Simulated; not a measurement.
# MoS: energy against volume

The task, for MoS: follow energy and moments against volume.

Computed with an electronic-structure code (DFT r2SCAN+U, scalar-relativistic, plane waves, PAW, unless a step's input says otherwise).

2 further runs of the same task are left out: 2 that didn't finish. Runs told in other sessions of the task aren't counted.

## (1) The starting structure

Symmetry: Pm-3m, No. 221, cubic system. Conventional cell: a = 3.393 Å, b = 3.393 Å, c = 3.393 Å, α = 90.00°, β = 90.00°, γ = 90.00°. Around Mo (site symmetry m-3m) lie 8 S at 2.94 Å. S (site symmetry m-3m) has 8 Mo at 2.94 Å in its first shell of neighbours.

Coordinates:

```xyz
2
Lattice="3.3929 0.0000 0.0000 0.0000 3.3929 0.0000 0.0000 0.0000 3.3929" Properties=species:S:1:pos:R:3 pbc="T T T"
Mo    0.0000    0.0000    0.0000
S     1.6964    1.6964    1.6964
```

This cell was relaxed beforehand with the same method: volume 19.53 Å³/atom, gap on the mesh none (metal), site moments up to 3.6 μB.

This is a hypothetical structure, made by putting the elements on a prototype's sites.

## (2) V/V0 = 0.86, start: ferromagnetic

Input file input.yaml:

```yaml
crystal:
  lattice:
    - [3.2265324588, 0.0, 0.0]
    - [0.0, 3.2265324588, 0.0]
    - [0.0, 0.0, 3.2265324588]
  atoms:
    - { symbol: Mo, position: [0.0, 0.0, 0.0], spin: 2.0 }
    - { symbol: S, position: [0.5, 0.5, 0.5] }
basis:
  ecutwfc: 500
kpoints:
  mp_grid: { grid: [12, 12, 12] }
hamiltonian:
  xc: r2scan
  hubbard: { sites: [{ species: Mo, l: d, u_eff: 4.38 }] }
scf:
  occupations: { method: gaussian, width: 0.1 }
output:
  forces: true
  stress: true
  eigenvalues: true
  populations: true
magnetization:
  spin_polarized: true
```

Run with:

```
> dft run input.yaml --threads 1 --pin off --max-ram 2560MiB --backend cpu --events-out ev --progress --plain --runs-dir out
```

Output:

```text
Warning: RAYON_NUM_THREADS=1 ignored (pool sized by the plan → 1); use --threads N
Mo: projections on atomic orbitals take those of the free atom [Ar 3d10] 4s2 4p6 4d5 5s1, of charge +0.00 (hamiltonian.pseudopotentials.projection_atoms); the dataset's partial waves leave at most 6.0e-6 of an orbital's norm unspanned inside its sphere
S: projections on atomic orbitals take those of the free atom [Ne] 3s2 3p4, of charge +0.00 (hamiltonian.pseudopotentials.projection_atoms); the dataset's partial waves leave at most 1.6e-7 of an orbital's norm unspanned inside its sphere
Engine: dft, x86_64-unknown-linux-gnu
Pseudopotentials: kind: paw
Pseudopotential: Mo, paw, valence charge 14, recommended cutoff 500 eV (meta_gga), Mo.paw
Pseudopotential: S, paw, valence charge 6, recommended cutoff 500 eV (meta_gga), S.paw
Functional definition: r2SCAN
  parameter k0 = 0.174
  parameter k1 = 0.065
  parameter a1 = 4.9479
  exchange = r2scan_x(k0 = k0, k1 = k1, a1 = a1)
  correlation = r2scan_c
Crystal: 2 atoms, lattice volume = 33.590 Å³
Basis set: ecut = 500 eV, 847 PW (Γ), exchange–correlation on 96×96×96 points (64 copies of the dense FFT grid, shifted against one another)
Bands: 15, of which v1, the nominal top of the filled ones, is band 10 counted from 1 (9 counted from 0)
Symmetry: 48 space group operations
Space group: Pm-3m (ITA 221), of the structure as read, at distance tolerance 3.2e-5 Å
Magnetic group: BNS 221.92 (UNI 1594), of the structure as read, at distance tolerance 3.2e-5 Å
k-points: 84 of 1728
Non-local potential: Mo, projectors of the file, l = 0: 3, l = 1: 2, l = 2: 2, l = 3: 1
Non-local potential: S, projectors of the file, l = 0: 2, l = 1: 2, l = 2: 2
PAW form: soft (Blöchl's): semilocal exchange-correlation on the pseudo side does not see the compensation charge
PAW frozen core: Mo, regenerated for the run's functional (the file was generated under x = pbe(κ = 0.804, μ = 0.2195149727645171), c = pbe(β = 0.06672455060314922))
PAW frozen core: S, regenerated for the run's functional (the file was generated under x = pbe(κ = 0.804, μ = 0.2195149727645171), c = pbe(β = 0.06672455060314922))
PAW one-centre angular grid: Mo, 590 points (default); XC on 160 Gauss nodes
PAW one-centre angular grid: S, 302 points (default); XC on 160 Gauss nodes
Initial density: superposition of atomic densities (chi_scale 0.1, normalization cell)
Starting moments: Σ|m| = 2 μB on 1 of 2 sites
Initial wavefunctions: pseudopotential atomic-orbital guess
Functional: x = r2scan, c = r2scan; τ floored in thin density (d = 2e-4 eV/Å³)
SCF iter   1: F=—  HF=-5868.786526 eV  |F-HF|=—  |Δ(HF+E_count)|=         —  Δρ=4.58e-2 (↑4.58e-2 ↓4.01e-2)  dr2=2.65e0  dr2_τ=5.28e-2  dr2_m=2.47e-1  M=2.372 μB ∫|m|=2.452 μB  β_m=1.00  ethr=3.10e-3  ⟨swp⟩=5.1  Hψ=13813  notcnv=0
preconditioner: auto → none  [metal: Δε(μ)=0.005 eV  Ē_g=9.751 eV  σ=0.100 eV  W_gap=0.03  n_scr=6 (ndim 8)  ℏωp=22.2 eV  f_vac=0.000  D(μ)=1.78/eV (n_scr^D=18)  sad-step TF]
SCF iter   2: F=—  HF=-5869.028907 eV  |F-HF|=—  |Δ(HF+E_count)|=   2.42e-1  Δρ=2.80e-2 (↑1.31e-2 ↓2.80e-2)  dr2=9.86e-1  dr2_τ=6.67e-3  dr2_m=2.77e-2  M=2.584 μB ∫|m|=2.821 μB  β_m=1.00  ethr=3.10e-3  ⟨swp⟩=2.2  Hψ=5641  notcnv=0  defer=129  κ⁻¹=1.0e0(r=1)
SCF iter   3: F=—  HF=-5868.923193 eV  |F-HF|=—  |Δ(HF+E_count)|=   1.06e-1  Δρ=1.53e-2 (↑1.53e-2 ↓1.01e-2)  dr2=3.66e-2  dr2_τ=1.68e-2  dr2_m=3.83e-2  M=2.722 μB ∫|m|=3.188 μB  β_m=1.00  ethr=3.10e-3  ⟨swp⟩=2.3  Hψ=4297  notcnv=0  defer=129  κ⁻¹=4.3e-3(r=2)
SCF iter   4: F=—  HF=-5869.024092 eV  |F-HF|=—  |Δ(HF+E_count)|=   1.01e-1  Δρ=1.44e-2 (↑1.44e-2 ↓9.56e-3)  dr2=2.01e-2  dr2_τ=4.53e-3  dr2_m=3.82e-2  M=3.056 μB ∫|m|=3.551 μB  β_m=1.00  ethr=1.83e-4  ⟨swp⟩=2.8  Hψ=5667  notcnv=0  defer=128  κ⁻¹=2.0e-3(r=3)
SCF iter   5: F=—  HF=-5869.235268 eV  |F-HF|=—  |Δ(HF+E_count)|=   2.11e-1  Δρ=1.45e-2 (↑1.41e-2 ↓1.45e-2)  dr2=3.18e-2  dr2_τ=6.54e-3  dr2_m=5.80e-2  M=3.567 μB ∫|m|=3.982 μB  β_m=1.00  ethr=1.00e-4  ⟨swp⟩=2.1  Hψ=4838  notcnv=0  defer=127  κ⁻¹=3.2e-4(r=4)
SCF iter   6: F=—  HF=-5869.535549 eV  |F-HF|=—  |Δ(HF+E_count)|=   3.00e-1  Δρ=1.09e-2 (↑1.09e-2 ↓8.27e-3)  dr2=2.95e-2  dr2_τ=2.98e-3  dr2_m=2.20e-2  M=3.864 μB ∫|m|=4.254 μB  β_m=1.00  ethr=1.00e-4  ⟨swp⟩=2.0  Hψ=5538  notcnv=0  defer=126  κ⁻¹=6.0e-6(r=5)
SCF iter   7: F=—  HF=-5869.731219 eV  |F-HF|=—  |Δ(HF+E_count)|=   1.96e-1  Δρ=1.58e-2 (↑1.58e-2 ↓1.03e-2)  dr2=2.01e-1  dr2_τ=2.09e-3  dr2_m=7.78e-3  M=3.959 μB ∫|m|=4.363 μB  β_m=1.00  ethr=1.00e-4  ⟨swp⟩=2.0  Hψ=5114  notcnv=0  defer=126  κ⁻¹=2.5e-6(r=6)
SCF iter   8: F=—  HF=-5869.853491 eV  |F-HF|=—  |Δ(HF+E_count)|=   1.22e-1  Δρ=2.06e-2 (↑2.06e-2 ↓1.45e-2)  dr2=3.86e-1  dr2_τ=2.44e-3  dr2_m=6.54e-3  M=3.991 μB ∫|m|=4.418 μB  β_m=1.20  ethr=1.00e-4  ⟨swp⟩=2.0  Hψ=5098  notcnv=0  defer=126
Mixer restart at iter 8: flushing history
spin-set hold released at iteration 8 (site moments contracting): the magnetisation degrees of freedom join the quasi-Newton model from the next iteration; the mixer history was flushed
SCF iter   9: F=—  HF=-5869.865606 eV  |F-HF|=—  |Δ(HF+E_count)|=   1.21e-2  Δρ=1.16e-2 (↑8.72e-3 ↓1.16e-2)  dr2=1.23e-1  dr2_τ=1.78e-3  dr2_m=1.53e-3  M=3.999 μB ∫|m|=4.433 μB  β_m=1.20  ethr=1.00e-4  ⟨swp⟩=2.0  Hψ=4854  notcnv=0  defer=126  κ⁻¹=1.0e0(r=1)
SCF iter  10: F=—  HF=-5869.964557 eV  |F-HF|=—  |Δ(HF+E_count)|=   9.90e-2  Δρ=4.02e-3 (↑3.91e-3 ↓4.02e-3)  dr2=1.15e-2  dr2_τ=1.59e-4  dr2_m=7.31e-4  M=4.000 μB ∫|m|=4.452 μB  β_m=1.20  ethr=1.00e-4  ⟨swp⟩=2.0  Hψ=4918  notcnv=0  defer=125  κ⁻¹=1.3e-1(r=2)
SCF iter  11: F=—  HF=-5869.980001 eV  |F-HF|=—  |Δ(HF+E_count)|=   1.54e-2  Δρ=2.07e-3 (↑2.07e-3 ↓1.91e-3)  dr2=2.61e-3  dr2_τ=9.09e-5  dr2_m=1.89e-5  M=4.000 μB ∫|m|=4.467 μB  β_m=1.20  ethr=5.76e-5  ⟨swp⟩=2.2  Hψ=3942  notcnv=0  defer=123  κ⁻¹=3.1e-2(r=3)
SCF iter  12: F=—  HF=-5869.982910 eV  |F-HF|=—  |Δ(HF+E_count)|=   2.91e-3  Δρ=1.04e-3 (↑1.00e-3 ↓1.04e-3)  dr2=7.70e-4  dr2_τ=2.16e-5  dr2_m=1.17e-6  M=4.000 μB ∫|m|=4.471 μB  β_m=1.20  ethr=1.31e-5  ⟨swp⟩=1.6  Hψ=3005  notcnv=0  defer=123  κ⁻¹=4.0e-3(r=4)
SCF iter  13: F=—  HF=-5869.983320 eV  |F-HF|=—  |Δ(HF+E_count)|=   4.11e-4  Δρ=1.47e-4 (↑1.47e-4 ↓1.18e-4)  dr2=6.79e-6  dr2_τ=6.75e-7  dr2_m=1.42e-6  M=4.000 μB ∫|m|=4.474 μB  β_m=1.20  ethr=3.85e-6  ⟨swp⟩=2.4  Hψ=3816  notcnv=0  defer=123  κ⁻¹=3.5e-4(r=5)
SCF iter  14: F=—  HF=-5869.983331 eV  |F-HF|=—  |Δ(HF+E_count)|=   1.09e-5  Δρ=6.97e-5 (↑6.42e-5 ↓6.97e-5)  dr2=1.26e-6  dr2_τ=1.31e-7  dr2_m=3.96e-8  M=4.000 μB ∫|m|=4.474 μB  β_m=1.20  ethr=3.40e-8  ⟨swp⟩=2.5  Hψ=4242  notcnv=0  defer=123  κ⁻¹=6.5e-6(r=6)
SCF iter  15: F=—  HF=-5869.983333 eV  |F-HF|=—  |Δ(HF+E_count)|=   1.97e-6  Δρ=3.87e-5 (↑3.87e-5 ↓3.75e-5)  dr2=3.80e-7  dr2_τ=3.63e-8  dr2_m=8.23e-9  M=4.000 μB ∫|m|=4.475 μB  β_m=1.20  ethr=6.30e-9  ⟨swp⟩=2.5  Hψ=3907  notcnv=0  defer=123  κ⁻¹=2.0e-6(r=7)
SCF iter  16: F=-5869.983334 eV  HF=-5869.983334 eV  |F-HF|=1.25e-8  |Δ(HF+E_count)|=   1.04e-6  Δρ=2.51e-6 (↑2.46e-6 ↓2.51e-6)  dr2=2.83e-9  dr2_τ=1.46e-9  dr2_m=7.17e-10  M=4.000 μB ∫|m|=4.475 μB  ethr=5.00e-10  ⟨swp⟩=5.2  Hψ=10509  notcnv=0
SCF 1 converged in 16 iterations: F = -5869.983334 eV  dr2 = 2.83e-9
this state was not tested for a lower state beside it, because the mixer in use, unlike msr1, does not test its closes by its own steps (another_mixer; see scf.mixing.algorithm and scf.lower_state_search)
SCF converged after 16 iterations
Magnetization: 4.0000 μB (12.0000 up, 8.0000 down)
Absolute magnetization: 4.4740 μB (∫|ρ↑−ρ↓|, with the PAW one-centre terms)
Spin contamination: 0.2113 ħ² per cell (⟨S²⟩ above its minimum at these occupations)
Per-site moments (μB) at R_I (Å): [(3.405706056295052, 1.1526318686255455), (-0.2142007438606675, 1.1526318686255455)]
Free energy (F): -5869.983334 eV
Harris-Foulkes:  -5869.983334 eV  (|F-HF|=1.25e-8)
Internal energy: -5869.981406 eV  (E = F + TS)
E sigma→0 (E₀):  -5869.982370 eV
Entropy (-TS):   -0.001928 eV (-0.964 meV/atom)
Fermi energy:    14.903020 eV
--- Per-component energies (eV) ---
  E_band       = -116.404581
  E_kinetic    = 553.942249
  E_local      = -1108.919707  (includes V_loc(G=0)·N_el)
  E_nonlocal   = 178.435749
  E_hartree    = 376.361664
  E_xc         = -271.525853
  E_vxc        = -352.715288  (∫ρ·V_xc dr)
  E_hubbard    = 1.673728  (on-site DFT+U / exact-exchange correction)
  E_vhub       = -7.485186  (the Hubbard potential's part of the band-sum identity)
  E_paw        = -3830.132617  (= ΣΔE_a)
  E_vpaw       = -154.202569  (= ΣTr[D̂ρ^β])
  E_aug_tail   = 0.000006  (compensation charges beyond the density's cutoff)
  E_vtau       = 21.817692  (kinetic-family band-sum trace: ∫τ·v_τ [+ j·A + Jᵃ·Aᵃ] dr)
  E_ewald      = -1769.485653
  E_core_change = -0.330970  (= ΣΔE_core)
  E_smearing   = -0.001928  (= −TS)
  E_closure    = 0.000000  (closes the sum)
  Σ components = -5869.983334   (vs F -5869.983334, Δ=0.00e0)
--- Forces (eV/Å), atoms counted from 1 ---
  atom   1  Mo    -0.00000000     0.00000000     0.00000000
  atom   2  S      0.00000000    -0.00000000     0.00000000
  max |Σ_I F_I| component: 2.24e-30 eV/Å
--- Stress (GPa, compression-positive) ---
       17.402558       0.000000       0.000000
        0.000000      17.402558       0.000000
        0.000000      -0.000000      17.402558
  P = ⅓ Tr σ = 17.4026 GPa (174.026 kbar)
--- Band table (eV; the first three rows and the last of 168) ---
  k-point 0 ↑: bands = ["-49.1997", "-22.7354", "-22.7354", "-22.7354", "-1.1644", "8.2241", "8.2241", "12.4200", "12.4200", "12.4200", "12.5155", "12.5155", "12.5155", "16.5048", "23.5936"]
  k-point 1 ↑: bands = ["-49.1986", "-22.7521", "-22.7341", "-22.7341", "-1.0863", "8.2127", "8.2634", "11.6796", "11.6796", "12.0876", "12.5339", "13.3047", "13.3047", "16.9595", "23.3177"]
  k-point 2 ↑: bands = ["-49.1964", "-22.7968", "-22.7304", "-22.7304", "-0.8619", "8.0275", "8.3736", "10.9764", "10.9764", "11.6582", "12.5846", "14.1566", "14.1566", "17.8618", "22.6382"]
  k-point 83 ↓: bands = ["-46.1441", "-19.4444", "-19.4444", "-19.4444", "1.6814", "8.6764", "8.6764", "8.6764", "18.8330", "18.8330", "18.8330", "21.3728", "21.3728", "21.3728", "21.5542"]
Occupation matrices written to <dir>
--- Löwdin populations: 2 sites ---
  site symbol       q [e]    m [muB]
     0     Mo     13.4157     4.2456
     1      S      6.4653    -0.3167
  spilling = 0.005948 (of n_electrons = 20.000000)
```

Wall time 42 s (1 thread of Intel Xeon at 2.50GHz (Skylake/Cascade Lake), shared host); peak memory 0.49 GiB.

This run gives -2934.9912 eV/atom at zero smearing, pressure 17.40 GPa and no gap on the mesh. Site moments in spheres: Mo +3.41, S -0.21 μB; cell moment 4.00 μB. The log warns that the count of filled bands differs between k-points; that the state wasn't tested for a lower one.

(Continued in part 2 of 4.)
